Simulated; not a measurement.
# Co5Ru: what a guessed cell relaxes into

Aim: relax a trial structure of Co5Ru and see where it ends.

Computed with an electronic-structure code (DFT PBE, scalar-relativistic, plane waves, PAW, unless a step's input says otherwise).

### Step 1. The system as given

Symmetry: P-3m1, No. 164, trigonal system. Conventional cell: a = 2.492 Å, b = 2.492 Å, c = 12.210 Å, α = 90.00°, β = 90.00°, γ = 120.00°. Around Co (site symmetry 3m) lie 9 Co at 2.49 Å and 3 Ru at 2.49 Å. Co (site symmetry 3m) has 12 Co at 2.49 Å in its first shell of neighbours. Around Co (site symmetry -3m) lie 12 Co at 2.49 Å. Ru (site symmetry -3m) is surrounded by 6 Ru at 2.49 Å and 6 Co at 2.49 Å.

Coordinates:

```
Co Ru
1.0
     2.49234    0.00000    0.00000
    -1.24617    2.15843    0.00000
     0.00000    0.00000   12.20991
Co Ru
5 1
Direct
  0.33333 0.66667 0.83333
  0.66667 0.33333 0.66667
  0.00000 0.00000 0.50000
  0.33333 0.66667 0.33333
  0.66667 0.33333 0.16667
  0.00000 0.00000 0.00000
```


### Step 2. The guess as it stands, on a coarse mesh

Input file input.yaml:

```yaml
crystal:
  lattice:
    - [2.49233792, 0.0, 0.0]
    - [-1.24616896, 2.15842795, 0.0]
    - [0.0, 0.0, 12.20991232]
  atoms:
    - { symbol: Co, position: [0.33333333, 0.66666667, 0.83333333], spin: 3.0 }
    - { symbol: Co, position: [0.66666667, 0.33333333, 0.66666667], spin: 3.0 }
    - { symbol: Co, position: [0.0, 0.0, 0.5], spin: 3.0 }
    - { symbol: Co, position: [0.33333333, 0.66666667, 0.33333333], spin: 3.0 }
    - { symbol: Co, position: [0.66666667, 0.33333333, 0.16666667], spin: 3.0 }
    - { symbol: Ru, position: [0.0, 0.0, 0.0] }
basis:
  ecutwfc: 420
kpoints:
  mp_grid: { grid: [6, 6, 2] }
hamiltonian:
  xc: pbe
scf:
  occupations: { method: gaussian, width: 0.1 }
  lower_state_search: "off"
output:
  forces: true
  stress: true
  eigenvalues: true
  populations: true
magnetization:
  spin_polarized: true
```

On the command line:

```sh
> dft run input.yaml --threads 4 --pin off --max-ram 8192MiB --backend cpu --events-out ev --progress --plain --runs-dir out
```

The log of the run, shortened:

```text
[...]
SCF converged after 21 iterations
an eigenvalue changed by more than its tolerance at an iteration that met the thresholds in force, so the SCF went on 1 time: the last check found none over its tolerance
Magnetization: 7.7629 μB (54.3814 up, 46.6186 down)
Absolute magnetization: 8.4596 μB (∫|ρ↑−ρ↓|, with the PAW one-centre terms)
Spin contamination: 0.1750 ħ² per cell (⟨S²⟩ above its minimum at these occupations)
Per-site moments (μB) at R_I (Å): [(1.365534563555172, 1.028089363114762), (1.7421511594639272, 1.028089363114762), (1.7395345151586545, 1.028089391158051), (1.7421511594639278, 1.0280893631147616), (1.3655345635551717, 1.0280893631147616), (0.10362821577237306, 1.028089391158051)]
Free energy (F): -31508.585030 eV
[...]
E sigma→0 (E₀):  -31508.569351 eV
Entropy (-TS):   -0.031359 eV (-5.226 meV/atom)
Fermi energy:    20.500557 eV
[...]
--- Forces (eV/Å), atoms counted from 1 ---
  atom   1  Co     0.00000000     0.00000000    -1.14019098
  atom   2  Co     0.00000000     0.00000000    -0.06350577
  atom   3  Co     0.00000000     0.00000000     0.00000000
  atom   4  Co    -0.00000000    -0.00000000     0.06350577
  atom   5  Co     0.00000000    -0.00000000     1.14019098
  atom   6  Ru    -0.00000000    -0.00000000     0.00000000
[...]
--- Stress (GPa, compression-positive) ---
       15.831550       0.000000       0.000000
        0.000000      15.831550      -0.000000
        0.000000      -0.000000      12.374070
  P = ⅓ Tr σ = 14.6791 GPa (146.791 kbar)
--- Band table (eV; the first three rows and the last of 28) ---
[...]
--- Löwdin populations: 6 sites ---
  site symbol       q [e]    m [muB]
     0     Co     16.7122     1.3481
     1     Co     16.7607     1.7372
     2     Co     16.7647     1.7332
     3     Co     16.7607     1.7372
     4     Co     16.7122     1.3481
     5     Ru     16.0664     0.1219
  spilling = 0.012109 (of n_electrons = 101.000000)
```

It took 9.7 s on 4 threads of AMD EPYC (Zen 3), shared host; peak memory 0.51 GiB.

Per atom:

```csv
atom,moment in the atom's sphere (μB),Löwdin electrons
Co1,1.37,16.71
Co2,1.74,16.76
Co3,1.74,16.76
Co4,1.74,16.76
Co5,1.37,16.71
Ru6,0.10,16.07
```

The Löwdin counts miss 1.22 of the 101 electrons, which the atomic orbitals do not span, so they are no charges.

From the probe: pressure 14.7 GPa, largest force 1.14 eV/Å, gap on this mesh none (metal). A cheap, loose relaxation comes first.

### Step 3. Coarse relaxation

Changes to input.yaml since step 2:

```diff
@@ -28 +28,6 @@
   spin_polarized: true
+relax:
+  adjacent_minimum: "off"
+  f_tol: 0.04
+  max_steps: 70
+  cell: { stress_tol: 0.4 }
```

On the command line:

```sh
> dft run input.yaml --threads 4 --pin off --max-ram 8192MiB --backend cpu --events-out ev --progress --plain --runs-dir out
```

The log of the run:

```text
Warning: RAYON_NUM_THREADS=4 ignored (pool sized by the plan → 4); use --threads N
Engine: dft, x86_64-unknown-linux-gnu
Pseudopotentials: kind: paw
Pseudopotential: Co, paw, valence charge 17, recommended cutoff 420 eV (normal), Co.paw
Pseudopotential: Ru, paw, valence charge 16, recommended cutoff 420 eV (normal), Ru.paw
Functional definition: PBE
  parameter kappa = 0.804
  parameter beta = 0.06672455060314922
  exchange = pbe_x(kappa = kappa, mu = beta*pi^2/3)
  correlation = pbe_c(beta = beta)
Crystal: 6 atoms, lattice volume = 65.684 Å³
Basis set: ecut = 420 eV, 1223 PW (Γ), exchange–correlation on 36×36×180 points (8 copies of the dense FFT grid, shifted against one another)
Bands: 70, of which v1, the nominal top of the filled ones, is band 51 counted from 1 (50 counted from 0)
Symmetry: 12 space group operations
Space group: P-3m1 (ITA 164), of the structure as read, at distance tolerance 4.0e-5 Å
Magnetic group: BNS 164.85 (UNI 1315), of the structure as read, at distance tolerance 4.0e-5 Å
k-points: 14 of 72
Non-local potential: Co, projectors of the file, l = 0: 3, l = 1: 2, l = 2: 3, l = 3: 1
Non-local potential: Ru, projectors of the file, l = 0: 3, l = 1: 2, l = 2: 2, l = 3: 1
PAW form: soft (Blöchl's): semilocal exchange-correlation on the pseudo side does not see the compensation charge
PAW one-centre angular grid: Co, 590 points (default); XC on 64 Gauss nodes
PAW one-centre angular grid: Ru, 590 points (default); XC on 64 Gauss nodes
Initial density: superposition of atomic densities (chi_scale 0.1, normalization cell)
Starting moments: Σ|m| = 15 μB on 5 of 6 sites
Initial wavefunctions: pseudopotential atomic-orbital guess
Functional: x = pbe(κ = 0.804, μ = 0.2195149727645171), c = pbe(β = 0.06672455060314922)
SCF iter   1: F=—  HF=-31509.742667 eV  |F-HF|=—  |Δ(HF+E_count)|=         —  Δρ=1.79e-1 (↑1.34e-1 ↓1.79e-1)  dr2=7.17e1  dr2_m=1.15e1  M=7.710 μB ∫|m|=8.708 μB  β_m=0.30  ethr=3.10e-3  ⟨swp⟩=5.8  Hψ=6599  notcnv=0  defer=30
preconditioner: auto → Kerker (q_TF=auto, 2.931 Å⁻¹)  [metal: Δε(μ)=0.012 eV  Ē_g=10.626 eV  σ=0.100 eV  W_gap=0.07  n_scr=16 (ndim 8)  ℏωp=33.4 eV  f_vac=0.000  D(μ)=6.24/eV (n_scr^D=82)]
spin=Collinear: Kerker preconditioning applied to the charge; magnetization (m = ρ↑ − ρ↓) channel mixes plain (no charge-response kernel on spin).
SCF iter   2: F=—  HF=-31507.630504 eV  |F-HF|=—  |Δ(HF+E_count)|=    2.11e0  Δρ=1.44e-1 (↑1.44e-1 ↓7.71e-2)  dr2=3.14e0  dr2_m=6.78e0  M=9.218 μB ∫|m|=10.018 μB  β_m=0.30  ethr=3.10e-3  ⟨swp⟩=2.0  Hψ=3352  notcnv=0  defer=267
SCF iter   3: F=—  HF=-31507.878808 eV  |F-HF|=—  |Δ(HF+E_count)|=   2.48e-1  Δρ=9.12e-2 (↑9.12e-2 ↓8.89e-2)  dr2=2.18e0  dr2_m=4.50e0  M=8.804 μB ∫|m|=9.619 μB  β_m=0.30  ethr=3.10e-3  ⟨swp⟩=2.1  Hψ=2807  notcnv=0  defer=255
SCF iter   4: F=—  HF=-31508.153091 eV  |F-HF|=—  |Δ(HF+E_count)|=   2.74e-1  Δρ=7.15e-2 (↑6.75e-2 ↓7.15e-2)  dr2=2.75e0  dr2_m=2.55e0  M=8.661 μB ∫|m|=9.489 μB  β_m=0.30  ethr=2.15e-3  ⟨swp⟩=2.0  Hψ=2036  notcnv=0  defer=251
Mixer restart at iter 4: flushing history
spin-set hold released at iteration 4 (the charge has settled, or the pull on large starting moments outlasts its swing): the magnetisation degrees of freedom join the quasi-Newton model from the next iteration; the mixer history was flushed
SCF iter   5: F=—  HF=-31508.380908 eV  |F-HF|=—  |Δ(HF+E_count)|=   2.28e-1  Δρ=6.63e-2 (↑4.90e-2 ↓6.63e-2)  dr2=3.74e0  dr2_m=1.46e0  M=8.695 μB ∫|m|=9.464 μB  β_m=0.38  ethr=2.15e-3  ⟨swp⟩=2.0  Hψ=2257  notcnv=0  defer=253
SCF iter   6: F=—  HF=-31508.699510 eV  |F-HF|=—  |Δ(HF+E_count)|=   3.19e-1  Δρ=9.42e-2 (↑6.06e-2 ↓9.42e-2)  dr2=1.47e1  dr2_m=1.68e0  M=7.991 μB ∫|m|=8.885 μB  β_m=0.06  ethr=2.15e-3  ⟨swp⟩=2.0  Hψ=2522  notcnv=0  defer=258  recentre
SCF iter   7: F=—  HF=-31508.363578 eV  |F-HF|=—  |Δ(HF+E_count)|=   3.36e-1  Δρ=4.12e-2 (↑4.12e-2 ↓4.11e-2)  dr2=1.77e-1  dr2_m=9.87e-1  M=8.484 μB ∫|m|=9.286 μB  β_m=0.21  ethr=2.15e-3  ⟨swp⟩=2.0  Hψ=2245  notcnv=0  defer=258
SCF iter   8: F=—  HF=-31508.570408 eV  |F-HF|=—  |Δ(HF+E_count)|=   2.07e-1  Δρ=1.44e-2 (↑1.44e-2 ↓1.38e-2)  dr2=3.08e-1  dr2_m=9.64e-2  M=7.855 μB ∫|m|=8.657 μB  β_m=0.33  ethr=1.75e-4  ⟨swp⟩=2.1  Hψ=2648  notcnv=0  defer=258
SCF iter   9: F=—  HF=-31508.581323 eV  |F-HF|=—  |Δ(HF+E_count)|=   1.09e-2  Δρ=1.00e-2 (↑8.24e-3 ↓1.00e-2)  dr2=1.02e-1  dr2_m=2.99e-2  M=7.797 μB ∫|m|=8.565 μB  β_m=0.38  ethr=1.75e-4  ⟨swp⟩=1.7  Hψ=1945  notcnv=0  defer=258
SCF iter  10: F=—  HF=-31508.582430 eV  |F-HF|=—  |Δ(HF+E_count)|=   1.11e-3  Δρ=8.41e-3 (↑8.41e-3 ↓6.77e-3)  dr2=1.68e-1  dr2_m=1.99e-2  M=7.811 μB ∫|m|=8.562 μB  β_m=0.41  ethr=1.01e-4  ⟨swp⟩=1.8  Hψ=1896  notcnv=0  defer=258
SCF iter  11: F=—  HF=-31508.583747 eV  |F-HF|=—  |Δ(HF+E_count)|=   1.32e-3  Δρ=3.19e-3 (↑3.19e-3 ↓2.54e-3)  dr2=7.90e-3  dr2_m=4.50e-3  M=7.786 μB ∫|m|=8.503 μB  β_m=0.65  ethr=1.01e-4  ⟨swp⟩=1.1  Hψ=1723  notcnv=0  defer=258
SCF iter  12: F=—  HF=-31508.585649 eV  |F-HF|=—  |Δ(HF+E_count)|=   1.90e-3  Δρ=3.29e-3 (↑1.26e-3 ↓3.29e-3)  dr2=1.66e-2  dr2_m=8.52e-4  M=7.770 μB ∫|m|=8.462 μB  β_m=0.65  ethr=7.82e-6  ⟨swp⟩=1.6  Hψ=2103  notcnv=0  defer=258
SCF iter  13: F=—  HF=-31508.585046 eV  |F-HF|=—  |Δ(HF+E_count)|=   6.04e-4  Δρ=1.27e-3 (↑9.94e-4 ↓1.27e-3)  dr2=6.08e-3  dr2_m=3.07e-4  M=7.758 μB ∫|m|=8.449 μB  β_m=0.60  ethr=7.82e-6  ⟨swp⟩=1.1  Hψ=1778  notcnv=0  defer=258
SCF iter  14: F=—  HF=-31508.585013 eV  |F-HF|=—  |Δ(HF+E_count)|=   3.27e-5  Δρ=2.30e-4 (↑1.62e-4 ↓2.30e-4)  dr2=7.52e-5  dr2_m=1.24e-5  M=7.762 μB ∫|m|=8.458 μB  β_m=0.80  ethr=6.02e-6  ⟨swp⟩=1.0  Hψ=1691  notcnv=0  defer=258
SCF iter  15: F=—  HF=-31508.585032 eV  |F-HF|=—  |Δ(HF+E_count)|=   1.92e-5  Δρ=3.20e-4 (↑6.04e-5 ↓3.20e-4)  dr2=7.92e-5  dr2_m=1.13e-5  M=7.763 μB ∫|m|=8.459 μB  β_m=0.80  ethr=7.44e-8  ⟨swp⟩=1.8  Hψ=1987  notcnv=0  defer=258
SCF iter  16: F=—  HF=-31508.585030 eV  |F-HF|=—  |Δ(HF+E_count)|=   1.97e-6  Δρ=8.23e-5 (↑4.55e-5 ↓8.23e-5)  dr2=8.93e-6  dr2_m=4.42e-7  M=7.763 μB ∫|m|=8.458 μB  β_m=0.82  ethr=7.44e-8  ⟨swp⟩=1.2  Hψ=1766  notcnv=0  defer=258
SCF iter  17: F=—  HF=-31508.585030 eV  |F-HF|=—  |Δ(HF+E_count)|=   1.37e-8  Δρ=2.86e-5 (↑8.27e-6 ↓2.86e-5)  dr2=1.07e-6  dr2_m=7.25e-8  M=7.763 μB ∫|m|=8.458 μB  β_m=0.80  ethr=8.84e-9  ⟨swp⟩=1.0  Hψ=1691  notcnv=0  defer=258
SCF iter  18: F=—  HF=-31508.585030 eV  |F-HF|=—  |Δ(HF+E_count)|=   1.51e-9  Δρ=1.73e-5 (↑5.73e-6 ↓1.73e-5)  dr2=3.45e-7  dr2_m=2.79e-8  M=7.763 μB ∫|m|=8.458 μB  β_m=0.90  ethr=1.06e-9  ⟨swp⟩=1.2  Hψ=1704  notcnv=0  defer=258
iter 19 did not close the SCF: its close was put off until two iterations running show no level that it waits for move by more than its bar (scf_convergence_deferred on its scf_iter line)
SCF iter  19: F=-31508.585030 eV  HF=-31508.585030 eV  |F-HF|=6.43e-8  |Δ(HF+E_count)|=   6.18e-9  Δρ=6.58e-6 (↑2.23e-6 ↓6.58e-6)  dr2=6.80e-8  dr2_m=3.76e-9  M=7.763 μB ∫|m|=8.458 μB  β_m=0.94  ethr=9.90e-11  ⟨swp⟩=9.0  Hψ=8386  notcnv=0
SCF iter  20: F=—  HF=-31508.585030 eV  |F-HF|=—  |Δ(HF+E_count)|=   5.44e-9  Δρ=1.23e-5 (↑4.57e-6 ↓1.23e-5)  dr2=2.57e-7  dr2_m=9.82e-9  M=7.763 μB ∫|m|=8.458 μB  β_m=0.62  ethr=6.73e-11  ⟨swp⟩=2.1  Hψ=2151  notcnv=0  recentre
SCF iter  21: F=-31508.585030 eV  HF=-31508.585030 eV  |F-HF|=1.47e-8  |Δ(HF+E_count)|=   7.51e-9  Δρ=2.17e-6 (↑5.56e-7 ↓2.17e-6)  dr2=1.53e-8  dr2_m=4.87e-10  M=7.763 μB ∫|m|=8.458 μB  ethr=6.73e-11  ⟨swp⟩=2.0  Hψ=5135  notcnv=0
SCF 1 converged in 21 iterations: F = -31508.585030 eV  dr2 = 1.53e-8
relax step   1: F+E_penalty+E_count = -31508.58503007 eV  Δ(F+E_penalty+E_count) = +0.000e0 eV  max|allowed force component| = 1.140e0 eV/Å  Δτ_max = 0.0000 Å  P = +14.679 GPa  Ω = 65.684 Å³  (21 SCF iters, dr2 threshold 1.00e-7 eV, accepted)
[... 24 lines left out ...]
relax step   2: F+E_penalty+E_count = -31508.81097831 eV  Δ(F+E_penalty+E_count) = -2.259e-1 eV  max|allowed force component| = 3.342e-1 eV/Å  Δτ_max = 0.0605 Å  P = +3.196 GPa  Ω = 68.229 Å³  energy of the carried Pulay correction = -2.713e-3 eV  (15 SCF iters, dr2 threshold 6.00e-7 eV, accepted)
[... 21 lines left out ...]
relax step   3: F+E_penalty+E_count = -31508.82896044 eV  Δ(F+E_penalty+E_count) = -1.798e-2 eV  max|allowed force component| = 1.106e-1 eV/Å  Δτ_max = 0.0215 Å  P = +0.349 GPa  Ω = 68.996 Å³  energy of the carried Pulay correction = -3.510e-3 eV  (14 SCF iters, dr2 threshold 6.00e-7 eV, accepted)
[... 17 lines left out ...]
relax step   4: F+E_penalty+E_count = -31508.83025193 eV  Δ(F+E_penalty+E_count) = -1.291e-3 eV  max|allowed force component| = 2.675e-2 eV/Å  Δτ_max = 0.0081 Å  P = -0.082 GPa  Ω = 69.122 Å³  energy of the carried Pulay correction = -3.639e-3 eV  (12 SCF iters, dr2 threshold 6.00e-7 eV, accepted)
[... 15 lines left out ...]
relax step   5: F+E_penalty+E_count = -31508.83532589 eV  Δ(F+E_penalty+E_count) = -5.074e-3 eV  max|allowed force component| = 2.675e-2 eV/Å  Δτ_max = 0.0000 Å  P = +0.067 GPa  Ω = 69.122 Å³  stress off target by 1.50e-1 GPa  SCF on the basis re-selected at this cell (its energy is not comparable with the rows above)  (10 SCF iters)
basis re-selected at this cell: Δ(F+E_penalty+E_count) = -5.074e-3 eV, ΔP = +0.149 GPa vs the last step (what re-selecting the basis moved, of the pressure what is left beyond the Pulay correction that the steps carried, after the strain that the cell walked since its last selection, with what the two solves' SCF thresholds leave and, on support functions, any second-order correction that the steps lacked; it is no measure of the basis error at this ecutwfc). This SCF's stress stands 1.50e-1 GPa from its target on what of the cell is left free (relax.cell.stress_tol is 4.00e-1 GPa) and its largest allowed force component is 2.68e-2 eV/Å (relax.f_tol is 4.00e-2 eV/Å): within both
SCF converged after 10 iterations
Magnetization: 7.9994 μB (54.4997 up, 46.5003 down)
Absolute magnetization: 8.7945 μB (∫|ρ↑−ρ↓|, with the PAW one-centre terms)
Spin contamination: 0.2174 ħ² per cell (⟨S²⟩ above its minimum at these occupations)
Per-site moments (μB) at R_I (Å): [(1.518647876910531, 1.0247377138917426), (1.7458808370845738, 1.0247377138917426), (1.7340360236544077, 1.0281726506263082), (1.7458808370845742, 1.0247377138917433), (1.518647876910532, 1.0247377138917433), (0.07701803708135015, 1.0498396600388513)]
Free energy (F): -31508.835326 eV
Harris-Foulkes:  -31508.835326 eV  (|F-HF|=2.07e-10)
Internal energy: -31508.798262 eV  (E = F + TS)
E sigma→0 (E₀):  -31508.816794 eV
Entropy (-TS):   -0.037064 eV (-6.177 meV/atom)
Fermi energy:    19.304705 eV
--- Per-component energies (eV) ---
  E_band       = -1296.764934
  E_kinetic    = 2779.319854
  E_local      = -15870.839881  (includes V_loc(G=0)·N_el)
  E_nonlocal   = 2613.440284
  E_hartree    = 6553.395160
  E_xc         = -984.732517
  E_vxc        = -1264.006757  (∫ρ·V_xc dr)
  E_paw        = -11035.078031  (= ΣΔE_a)
  E_vpaw       = -2661.470866  (= ΣTr[D̂ρ^β])
  E_aug_tail   = 0.000211  (compensation charges beyond the density's cutoff)
  E_ewald      = -15564.303342
  E_smearing   = -0.037064  (= −TS)
  E_closure    = -0.000000  (closes the sum)
  Σ components = -31508.835326   (vs F -31508.835326, Δ=0.00e0)
--- Forces (eV/Å), atoms counted from 1 ---
  atom   1  Co    -0.00000000    -0.00000000    -0.02675205
  atom   2  Co    -0.00000000     0.00000000     0.02670326
  atom   3  Co     0.00000000     0.00000000     0.00000000
  atom   4  Co     0.00000000    -0.00000000    -0.02670326
  atom   5  Co     0.00000000     0.00000000     0.02675205
  atom   6  Ru    -0.00000000     0.00000000     0.00000000
  max |Σ_I F_I| component: 9.18e-18 eV/Å
--- Stress (GPa, compression-positive) ---
        0.150425       0.000000      -0.000000
        0.000000       0.150425       0.000000
        0.000000      -0.000000      -0.100864
  P = ⅓ Tr σ = 0.0667 GPa (0.667 kbar)
--- Band table (eV; the first three rows and the last of 28) ---
  k-point 0 ↑: bands = ["-76.9052", "-76.8918", "-76.8664", "-76.7293", "-76.7293", "-53.8577", "-40.2241", "-40.1467", "-40.0675", "-40.0675", "-40.0545", "-40.0545", "-40.0341", "-40.0333", "-40.0333", "-39.9396", "-39.9254", "-39.8859", "-39.8859", "-39.8859", "-39.8859", "-23.7921", "-23.1485", "-23.1485", "10.4753", "11.5036", "11.6555", "13.1750", "13.7787", "14.0700", "16.1579", "16.4131", "16.4131", "16.4952", "16.5412", "16.5412", "16.6167", "16.6167", "16.6426", "16.6426", "16.6912", "16.7965", "16.7965", "16.8174", "16.8174", "16.8548", "16.9343", "17.5555", "17.5555", "17.5633", "17.5633", "17.8993", "17.8993", "18.1312", "18.1312", "18.3763", "18.3763", "19.3067", "20.0990", "20.0990", "25.9894", "30.0201", "31.1804", "35.4381", "36.4194", "38.9789", "40.1498", "40.8403", "40.9079", "41.7623"]
[... 3 lines left out ...]
--- Relaxed structure (4 steps of the walk, 4 accepted, 1 SCFs on fresh bases) ---
  F+E_penalty+E_count = -31508.83532589 eV   max|allowed force component| = 2.675e-2 eV/Å   (the final SCF, on the basis selected at the relaxed cell)
  cell:  # Å, volume = 69.1218 Å³
    - [2.545065842518427, -1.268986860179845e-33, 1.5862335752248057e-33]
    - [-1.2725329212592136, 2.204091673925004, -4.090041361565593e-33]
    - [-3.108370294891016e-33, -3.2637888096355666e-32, 12.322153784984895]
  atoms:
    - { symbol: Co, position: [0.3333333333333333, 0.6666666666666666, 0.8259503006390713] }
    - { symbol: Co, position: [0.6666666666666666, 0.3333333333333333, 0.6633938341542498] }
    - { symbol: Co, position: [-1.5944610645139462e-32, -3.615096452519979e-32, 0.5] }
    - { symbol: Co, position: [0.3333333333333333, 0.6666666666666666, 0.3366061658457504] }
    - { symbol: Co, position: [0.6666666666666666, 0.3333333333333333, 0.17404969936092873] }
    - { symbol: Ru, position: [1.305307536769655e-33, -1.9030736959042156e-33, -1.8943335332941875e-19] }
--- Löwdin populations: 6 sites ---
  site symbol       q [e]    m [muB]
     0     Co     16.6966     1.4986
     1     Co     16.7599     1.7390
     2     Co     16.7694     1.7257
     3     Co     16.7599     1.7390
     4     Co     16.6966     1.4986
     5     Ru     16.0830     0.0883
  spilling = 0.012223 (of n_electrons = 101.000000)
```

Run time: 33 s. Hardware: 4 threads of AMD EPYC (Zen 3), shared host; peak memory 0.54 GiB.

Step by step:

| step | energy from step 1 (eV/cell) | largest force component (eV/Å) | pressure (GPa) | volume (Å³) |
| --- | --- | --- | --- | --- |
| 1 | 0.0000 | 1.1402 | 14.68 | 65.68 |
| 2 | -0.2259 | 0.3342 | 3.20 | 68.23 |
| 3 | -0.2439 | 0.1106 | 0.35 | 69.00 |
| 4 | -0.2452 | 0.0267 | -0.08 | 69.12 |
| 5 | -0.2503 | 0.0268 | 0.07 | 69.12 |

Step 1 is the start. Step 5 repeats the geometry before it on a plane-wave basis chosen anew for that cell, so its energy need not be comparable with the rows above.

|  | before | after | change |
| --- | --- | --- | --- |
| a (Å) | 2.492 | 2.545 | +2.1 % |
| b (Å) | 2.492 | 2.545 | +2.1 % |
| c (Å) | 12.210 | 12.322 | +0.9 % |
| volume (Å³/atom) | 10.95 | 11.52 | +5.2 % |
| shortest distance (Å) | 2.492 | 2.484 | -0.3 % |
| space group (0.01 Å) | P-3m1 | P-3m1 | same |

The run keeps the 12 symmetry operations of the start, so it could not have lowered the symmetry.

Site by site:

```csv
atom,moment in the atom's sphere (μB),Löwdin electrons
Co1,1.52,16.70
Co2,1.75,16.76
Co3,1.73,16.77
Co4,1.75,16.76
Co5,1.52,16.70
Ru6,0.08,16.08
```

The Löwdin counts miss 1.23 of the 101 electrons, which the atomic orbitals do not span, so they are no charges.

(Part 1 of 2 ends here.)
